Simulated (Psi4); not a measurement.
# InH5O (In(H2O)H3) at HF/3-21G

Aim: the energy difference between two shapes of InH5O (In(H2O)H3) at HF/3-21G, from 2 runs. 

The calculation is run with Psi4 1.11.

3 further runs of the same task are left out: 1 that didn't finish, 2 set aside as unsound or not needed.

## 1. Starting point

The species is InH5O (7 atoms), meant as a singlet with charge 0. As SMILES, `[H][In]([H])([H])<-[OH2]`. Geometry: a GFN2-xTB relaxation, a rough one for these elements and not checked as a minimum.

Bond lengths: In1–O2 2.413 Å, O2–H3 0.965 Å, O2–H4 0.964 Å, In1–H5 1.694 Å, In1–H6 1.707 Å, In1–H7 1.696 Å. Angles: In1–O2–H3 112.6°, In1–O2–H4 114.3°, O2–In1–H5 96.7°, O2–In1–H6 91.6°, O2–In1–H7 95.0°, H3–O2–H4 107.9°, H5–In1–H6 118.6°, H5–In1–H7 121.1°, H6–In1–H7 118.4°.

## 2. Energy and one-electron properties at HF/3-21G

input.json reads:

```json
{
  "schema_name": "qcschema_input",
  "schema_version": 1,
  "molecule": {
    "schema_name": "qcschema_molecule",
    "schema_version": 2,
    "symbols": ["In", "O", "H", "H", "H", "H", "H"],
    "geometry": [0.15476857, -0.22797656, -2.05082528, 0.13203516, -0.16550221, 2.50777995, -1.54298028, -0.35317092, 3.20147951, 0.8797431, 1.32543501, 3.24120156, 3.33549889, -0.15777323, -2.41021339, -1.47780362, 2.55177278, -2.18837844, -1.48126182, -2.97276596, -2.30104391],
    "molecular_charge": 0,
    "molecular_multiplicity": 1
  },
  "driver": "energy",
  "model": {
    "method": "hf",
    "basis": "3-21G"
  },
  "keywords": {
    "reference": "rhf",
    "scf_type": "pk",
    "scf_properties": ["MULTIPOLE(3)", "ESP_AT_NUCLEI"]
  }
}
```

Command:

```console
$ psi4 --qcschema input.json -n 1 --memory 1600MB
```

stdout:

```text
[...]
  Running in c1 symmetry.
[...]
  Nuclear repulsion =  164.180342047458225
[...]
  Multiplicity = 1
[...]
  Nalpha       = 31
  Nbeta        = 31
[...]
    Number of basis functions: 52
[...]
   @RHF iter   1: -5791.96522708386783   -4.38707e+00   1.60739e-02 ADIIS/DIIS
[...]
   @RHF iter   7: -5792.39646418178927   -2.04077e-07   9.18895e-07 DIIS
[...]
    Orbital Energies [Eh]
    ---------------------
    Doubly Occupied:
       1A   -991.934058     2A   -148.650572     3A   -138.086402
       4A   -138.085405     5A   -138.085363     6A    -29.519012
       7A    -25.062518     8A    -25.058996     9A    -25.058857
      10A    -20.529420    11A    -17.461737    12A    -17.460489
      13A    -17.460343    14A    -17.457291    15A    -17.457258
      16A     -4.959246    17A     -3.430907    18A     -3.427314
      19A     -3.427097    20A     -1.415318    21A     -1.063169
      22A     -1.057768    23A     -1.057382    24A     -1.055597
      25A     -1.054964    26A     -0.777185    27A     -0.650604
      28A     -0.584059    29A     -0.496896    30A     -0.378950
      31A     -0.375606
[...]
  @RHF Final Energy: -5792.39646418178927
   => Energetics <=
    Nuclear Repulsion Energy =            164.1803420474582254
    One-Electron Energy =               -8327.9940560899376578
    Two-Electron Energy =                2371.4172498606908448
    Total Energy =                      -5792.3964641817892698
[...]
 Multipole Moments:
 ------------------------------------------------------------------------------------
     Multipole            Electronic (a.u.)      Nuclear  (a.u.)        Total (a.u.)
 ------------------------------------------------------------------------------------
 L = 1.  Multiply by 2.5417464519 to convert [e a0] to [Debye]
 Dipole X            :          0.2243414           -0.5891344           -0.3647931
 Dipole Y            :         -0.3418492            0.8725839            0.5307347
 Dipole Z            :         -6.9294198            8.5070357            1.5776159
 Magnitude           :                                                    1.7040027
[...]
```

The result, in JSON:

```text
{
 "driver": "energy",
 "model": {
  "method": "hf",
  "basis": "3-21G"
 },
 "success": true,
 "return_result": -5792.396464181789,
 "properties": {
  "calcinfo_nbasis": 52,
  "calcinfo_nmo": 52,
  "calcinfo_nalpha": 31,
  "calcinfo_nbeta": 31,
  "calcinfo_natom": 7,
  "nuclear_repulsion_energy": 164.18034204745823,
  "return_energy": -5792.396464181789,
  "scf_one_electron_energy": -8327.994056089938,
  "scf_two_electron_energy": 2371.417249860691,
  "scf_dipole_moment": [-0.3647930559268065, 0.5307347403747615, 1.577615886154315],
  "scf_total_energy": -5792.396464181789,
  "scf_iterations": 7
 }
}
```

Wall time 2.2 s (1 thread of Intel Xeon at 2.60GHz (Ice Lake), shared host); peak memory 0.21 GiB.

## 3. The distorted shape, same level

h5ino.xyz reads:

```xyz
7
H5InO
In     0.070468    -0.111163    -1.087336
O      0.087316    -0.071869     1.296529
H     -0.812562    -0.188395     1.730539
H      0.461372     0.706333     1.708209
H      1.780026    -0.100836    -1.291860
H     -0.841604     1.332632    -1.161214
H     -0.759763    -1.562877    -1.232234
```

calc.py reads:

```python
import psi4

psi4.set_memory(1600000000)
psi4.set_num_threads(1)
psi4.set_output_file('h5ino.out', False)

with open('h5ino.xyz') as f:
    atoms = ''.join(f.readlines()[2:])
m = psi4.geometry('0 1\n' + atoms + '')

psi4.set_options(dict(reference='rhf', scf_type='pk'))

energy_value, wavefunction = psi4.energy("scf/3-21G", return_wfn=True)
psi4.oeprop(wavefunction, "MULTIPOLE(3)", "ESP_AT_NUCLEI", title="SCF")
print(f'total energy {energy_value:.8f} hartree = {energy_value * 27.211386:.5f} eV')
```

Command:

```console
$ python calc.py
```

h5ino.out:

```text
[...]
  Running in c1 symmetry.
[...]
  Nuclear repulsion =  164.884163642458617
[...]
  Multiplicity = 1
[...]
  Nalpha       = 31
  Nbeta        = 31
[...]
    Number of basis functions: 52
[...]
   @RHF iter   1: -5791.95795003608873   -4.40063e+00   1.61247e-02 DIIS/ADIIS
[...]
   @RHF iter   7: -5792.39542513569086   -1.96965e-07   8.91928e-07 DIIS
[...]
    Orbital Energies [Eh]
    ---------------------
    Doubly Occupied:
       1A   -991.932960     2A   -148.649382     3A   -138.085221
       4A   -138.084223     5A   -138.084202     6A    -29.517754
       7A    -25.061223     8A    -25.057744     9A    -25.057664
      10A    -20.535918    11A    -17.460486    12A    -17.459191
      13A    -17.459136    14A    -17.456096    15A    -17.456059
      16A     -4.957911    17A     -3.429558    18A     -3.426188
      19A     -3.425639    20A     -1.412630    21A     -1.061971
      22A     -1.056860    23A     -1.055695    24A     -1.054268
      25A     -1.053503    26A     -0.765311    27A     -0.657249
      28A     -0.585549    29A     -0.495319    30A     -0.376022
      31A     -0.374898
[...]
  @RHF Final Energy: -5792.39542513569086
   => Energetics <=
    Nuclear Repulsion Energy =            164.8841636424586170
    One-Electron Energy =               -8329.4675158876998466
    Two-Electron Energy =                2372.1879271095508557
    Total Energy =                      -5792.3954251356899476
[...]
 Multipole Moments:
 ------------------------------------------------------------------------------------
     Multipole            Electronic (a.u.)      Nuclear  (a.u.)        Total (a.u.)
 ------------------------------------------------------------------------------------
 L = 1.  Multiply by 2.5417464519 to convert [e a0] to [Debye]
 Dipole X            :          0.1284231           -0.5135017           -0.3850787
 Dipole Y            :         -0.2619960            0.8106792            0.5486832
 Dipole Z            :         -6.7970286            8.4749465            1.6779179
 Magnitude           :                                                    1.8068611
 L = 2.  Multiply by 1.3450342976 to convert [e a0^2] to [Debye ang]
 Quadrupole XX       :        -47.4457184           19.2026969          -28.2430215
 Quadrupole XY       :         -0.2060516            1.0852278            0.8791762
[...]
```

Standard output:

```text
total energy -5792.39542514 hartree = -157619.10778 eV
```

Wall time 2.3 s (1 thread of Intel Xeon at 2.60GHz (Ice Lake), shared host); peak memory 0.21 GiB.

## 4. Summary of results

Level: HF/3-21G.

| quantity | value |
| --- | --- |
| first shape: total energy | -5792.39646 Eh |
| first shape: dipole moment | 4.33 D |
| first shape: HOMO energy | -10.22 eV |
| first shape: LUMO energy | 2.39 eV |
| first shape: HOMO–LUMO gap | 12.61 eV |
| distorted shape: total energy | -5792.39543 Eh |
| distorted shape: dipole moment | 4.59 D |
| distorted shape: HOMO energy | -10.20 eV |
| distorted shape: LUMO energy | 2.41 eV |
| distorted shape: HOMO–LUMO gap | 12.61 eV |
| energy change with the atoms displaced | 0.028 eV |

With the atoms displaced the energy rises by 0.03 eV (2.7 kJ/mol). The first shape isn't relaxed at this level, so the change isn't measured from a minimum. Relativity is left out (first shape) although the molecule holds a heavy atom. Relativity is left out (distorted shape) although the molecule holds a heavy atom.
